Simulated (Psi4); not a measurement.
**SnS (SMILES [S][Sn]): MP3/def2-TZVP (core potential)**

What is the vertical singlet–triplet gap of SnS at MP3/def2-TZVP (core potential)? 

The calculation is run with Psi4 1.11.

3 further runs of the same task are left out: 1 that didn't finish, 2 set aside as unsound or not needed.

**1. Starting point**

The species is SnS (2 atoms), meant as a singlet with charge 0. SMILES: `[S][Sn]`. The bond length is the measured one.

Bond lengths: S1–Sn2 2.209 Å.

**2. A single-point energy at MP3/def2-TZVP (core potential)**

ssn.xyz reads:

```xyz
2
SSn
S      0.000000     0.000000     0.000000
Sn     0.000000     0.000000     2.209026
```

calc.py reads:

```python
import psi4

psi4.set_memory(1600000000)
psi4.set_num_threads(1)
psi4.core.set_output_file('run.log', False)

with open('ssn.xyz') as f:
    atoms = ''.join(f.readlines()[2:])
m = psi4.geometry('0 1\n' + atoms + 'symmetry c1')

psi4.set_options({
    'basis': 'def2-TZVP',
    'puream': True,
    'e_convergence': 1e-09,
    'd_convergence': 1e-08,
    'scf_type': 'pk',
    'num_frozen_docc': 9,
    'mp_type': 'conv',
})

E, wfn = psi4.energy('mp3', return_wfn=True)
print('E =', round(E, 9))
```

Launch:

```bash
$ python calc.py
```

run.log:

```text
[...]
    !!!  WARNING: ECP capability is in beta. Please check occupations closely.  !!!
[...]
  Running in c1 symmetry.
[...]
  Nuclear repulsion =   84.322401889267027
[...]
  Multiplicity = 1
[...]
  Nalpha       = 19
  Nbeta        = 19
[...]
    Number of basis functions: 87
[...]
 WARNING: Atomic UHF is not converging! Try casting from a smaller basis or call Rob at CCMST.
   -------------------------
[...]
   @RHF iter   1:  -610.81373998107995   -1.59693e+00   5.78754e-03 DIIS/ADIIS
[...]
   @RHF iter  12:  -610.93748332681002   -1.73941e-11   6.51341e-09 DIIS
[...]
    Orbital Energies [Eh]
    ---------------------
    Doubly Occupied:
       1A    -91.916458     2A     -8.920480     3A     -6.600894
       4A     -6.600092     5A     -6.600092     6A     -5.892447
       7A     -4.082296     8A     -4.082296     9A     -4.072565
      10A     -1.350401    11A     -1.350401    12A     -1.343601
      13A     -1.340306    14A     -1.340306    15A     -0.881376
      16A     -0.543049    17A     -0.354473    18A     -0.349283
      19A     -0.349283
[...]
  @RHF Final Energy:  -610.93748332681002
   => Energetics <=
    Nuclear Repulsion Energy =             84.3224018892670273
    One-Electron Energy =               -1094.5795700355374720
    Two-Electron Energy =                 399.3196848194604058
    Total Energy =                       -610.9374833268100247
[...]
 Multipole Moments:
 ------------------------------------------------------------------------------------
     Multipole            Electronic (a.u.)      Nuclear  (a.u.)        Total (a.u.)
 ------------------------------------------------------------------------------------
 L = 1.  Multiply by 2.5417464519 to convert [e a0] to [Debye]
 Dipole X            :          0.0000003            0.0000000            0.0000003
 Dipole Y            :          0.0000001            0.0000000            0.0000001
 Dipole Z            :         35.0399479          -33.3971580            1.6427899
 Magnitude           :                                                    1.6427899
[...]
	SCS-MP2 Total Energy (a.u.)        :  -611.37123401923554
	SOS-MP2 Total Energy (a.u.)        :  -611.35361504689831
[...]
	SOS-PI-MP2 Total Energy (a.u.)     :  -611.38562517921275
[...]
	MP2 Total Energy (a.u.)            :  -611.40647196391035
[...]
	SCS-MP3 Total Energy (a.u.)        :  -611.37037401684131
[...]
	MP3 Total Energy (a.u.)            :  -611.40303195433353
[...]
```

Standard output:

```text
E = -611.403031954
```

It took 6.9 s on 1 thread of Intel Xeon 6975P-C (Granite Rapids), shared host; peak memory 0.55 GiB.

**3. The triplet**

input.in reads:

```
memory 1600 MB

molecule geom {
  0 3
  S      0.000000     0.000000     0.000000
  Sn     0.000000     0.000000     2.209026
  symmetry c1
}

set globals {
  basis def2-TZVP
  reference uhf
  puream true
  e_convergence 1e-09
  d_convergence 1e-08
  scf_type pk
  num_frozen_docc 9
  maxiter 100
  mp_type conv
}

e_tot, wfn = energy("mp3", return_wfn=True)
```

Launch:

```bash
$ psi4 -i input.in -o input.out -n 1
```

input.out:

```text
[...]
    !!!  WARNING: ECP capability is in beta. Please check occupations closely.  !!!
[...]
  Running in c1 symmetry.
[...]
  Nuclear repulsion =   84.322401889267027
[...]
  Multiplicity = 3
[...]
  Nalpha       = 20
  Nbeta        = 18
[...]
    Number of basis functions: 87
[...]
 WARNING: Atomic UHF is not converging! Try casting from a smaller basis or call Rob at CCMST.
   -------------------------
[...]
   @UHF iter   1:  -610.71999325503600   -1.50319e+00   5.78047e-03 DIIS/ADIIS
[...]
   @UHF iter  30:  -610.85495780931797    7.93534e-11   8.51515e-09 DIIS
[...]
   @S^2 Observed:                2.038760474E+00
[...]
    Orbital Energies [Eh]
    ---------------------
    Alpha Occupied:
       1A    -91.944954     2A     -8.949920     3A     -6.641116
       4A     -6.629546     5A     -6.627186     6A     -5.900237
       7A     -4.088204     8A     -4.087933     9A     -4.084595
      10A     -1.363403    11A     -1.355696    12A     -1.349944
      13A     -1.348699    14A     -1.348662    15A     -0.936275
      16A     -0.608079    17A     -0.429140    18A     -0.406059
      19A     -0.378016    20A     -0.256269
    Alpha Virtual:
      21A     -0.011037    22A      0.082150    23A      0.159830
      24A      0.167811    25A      0.206601    26A      0.255992
[...]
  @UHF Final Energy:  -610.85495780931797
   => Energetics <=
    Nuclear Repulsion Energy =             84.3224018892670273
    One-Electron Energy =               -1093.9509247752382635
    Two-Electron Energy =                 398.7735650766532558
    Total Energy =                       -610.8549578093179662
  UHF NO Occupations:
  HONO-2 :   18  A 1.9856488
  HONO-1 :   19  A 1.0000000
[...]
 Multipole Moments:
 ------------------------------------------------------------------------------------
     Multipole            Electronic (a.u.)      Nuclear  (a.u.)        Total (a.u.)
 ------------------------------------------------------------------------------------
 L = 1.  Multiply by 2.5417464519 to convert [e a0] to [Debye]
 Dipole X            :         -0.0000005            0.0000000           -0.0000005
 Dipole Y            :          0.0000068            0.0000000            0.0000068
 Dipole Z            :         34.6469125          -33.3971580            1.2497544
 Magnitude           :                                                    1.2497544
[...]
	SCS-MP2 Total Energy (a.u.)        :  -611.25776413647236
	SOS-MP2 Total Energy (a.u.)        :  -611.24018871549413
[...]
	SOS-PI-MP2 Total Energy (a.u.)     :  -611.26982186212297
[...]
	MP2 Total Energy (a.u.)            :  -611.29291497842860
[...]
	SCS-MP3 Total Energy (a.u.)        :  -611.25881386856781
[...]
	MP3 Total Energy (a.u.)            :  -611.29711390681064
[...]
```

Wall time 12 s (1 thread of Intel Xeon 6975P-C (Granite Rapids), shared host); peak memory 0.58 GiB.

**4. Summary of results**

At MP3/def2-TZVP (core potential), 9 core orbitals frozen:

| quantity | value |
| --- | --- |
| singlet: total energy | -611.40303 Eh |
| singlet: HOMO energy (Hartree–Fock orbitals) | -9.50 eV |
| singlet: LUMO energy (Hartree–Fock orbitals) | 0.08 eV |
| singlet: HOMO–LUMO gap (Hartree–Fock orbitals) | 9.58 eV |
| singlet: correlation energy (9 core orbitals frozen) | -465.5 mEh |
| triplet: total energy | -611.29711 Eh |
| triplet: HOMO energy (Hartree–Fock orbitals) (highest over α and β) | -6.97 eV |
| triplet: LUMO energy (Hartree–Fock orbitals) (lowest over α and β) | -1.66 eV |
| triplet: correlation energy (9 core orbitals frozen) | -442.2 mEh |
| triplet: ⟨S²⟩ of the reference determinant | 2.039 |
| vertical energy of the triplet above the singlet | 2.882 eV |

At this shape the triplet lies 2.88 eV (66 kcal/mol) above the singlet.
